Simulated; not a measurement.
This script drives the Python package of the program (0.2.0).

`run_methods.py`
```python
'''C2H3ClFSi at several levels of theory.'''

from pathlib import Path
import warnings

import dft as az
import numpy as np

warnings.simplefilter('ignore', az.DeckWarning)

geometry_ang = [
    ('C', [0.1431, 0.3, 1.412]),
    ('C', [0.2527, -0.2994, 0.2341]),
    ('Si', [-0.9018, -0.2644, -1.2284]),
    ('F', [-0.4513, -1.5465, -2.1062]),
    ('Cl', [-0.2314, 1.3976, -2.237]),
    ('H', [-0.7593, 0.9995, 1.6081]),
    ('H', [0.8669, 0.2529, 2.19]),
    ('H', [1.1734, -0.897, 0.0714]),
]
mol = az.Crystal.molecule()
for symbol, xyz in geometry_ang:
    mol = mol.atom(symbol, xyz)

base = mol.calculation().basis(gaussian='def2-SVP').spin('collinear', total=1)

print('functional    E (Ha)        dipole (D)   HOMO (eV)  LUMO (eV)')
for name in ['b3lyp', 'blyp', 'pbe', 'r2scan0', 'revpbe', 'pbe0']:
    summary = base.functional(name).forces().orbitals().run(threads=1, pin='off', runs_dir='runs').report
    lines = Path(summary['orbitals_path']).read_text().splitlines()
    field_of = lambda key: [line.split('=')[1].strip() for line in lines if line.startswith(key)]
    orbitals = [(27.211386 * float(e), s, float(n)) for e, s, n in zip(field_of('Ene='), field_of('Spin='), field_of('Occup='))]
    homo = max(e for e, _, n in orbitals if n > 0.5)
    lumo = min(e for e, _, n in orbitals if n < 0.5)
    dipole = 4.803205 * np.linalg.norm(summary['charge_distribution']['dipole_moment_e_ang'])
    print(f'{name:10s} {summary["free_energy_ev"] / 27.211386246:14.6f} {dipole:9.3f} {homo:11.3f} {lumo:10.3f}')
```

It is started by `python run_methods.py`. How long does it take on 1 thread of Arm Neoverse V1, with other jobs on the host, and how much memory does it need?

It took about 47 s, with a peak of 0.38 GiB, for 6 runs of the engine.

`python run_methods.py` gives:
```text
functional    E (Ha)        dipole (D)   HOMO (eV)  LUMO (eV)
b3lyp         -927.241667     2.009      -6.530     -3.548
blyp          -927.154096     1.797      -5.314     -4.005
pbe           -926.673195     1.861      -5.552     -4.011
r2scan0       -927.040207     2.202      -7.184     -2.933
revpbe        -927.008301     1.865      -5.547     -3.888
pbe0          -926.748092     2.109      -6.870     -3.191
```

What to keep in mind:
- Total energies depend on the basis set; only differences at equal settings carry meaning.
- The geometry is a force-field or estimated start, not a minimum of this method, and the basis set is short of its limit. A lower total doesn't mark the better method: functionals have no common bound, and MP2 and coupled cluster aren't variational.
- The run takes the species as open-shell (spin multiplicity 2), which needn't be its ground state.
- b3lyp holds the VWN-RPA fit, as in Gaussian; the form of ORCA and Turbomole is b3lyp5.
- Levels such as HOMO and LUMO are orbital energies: with these approximate functionals they aren't the ionisation energy and electron affinity, and their gap isn't the fundamental gap.
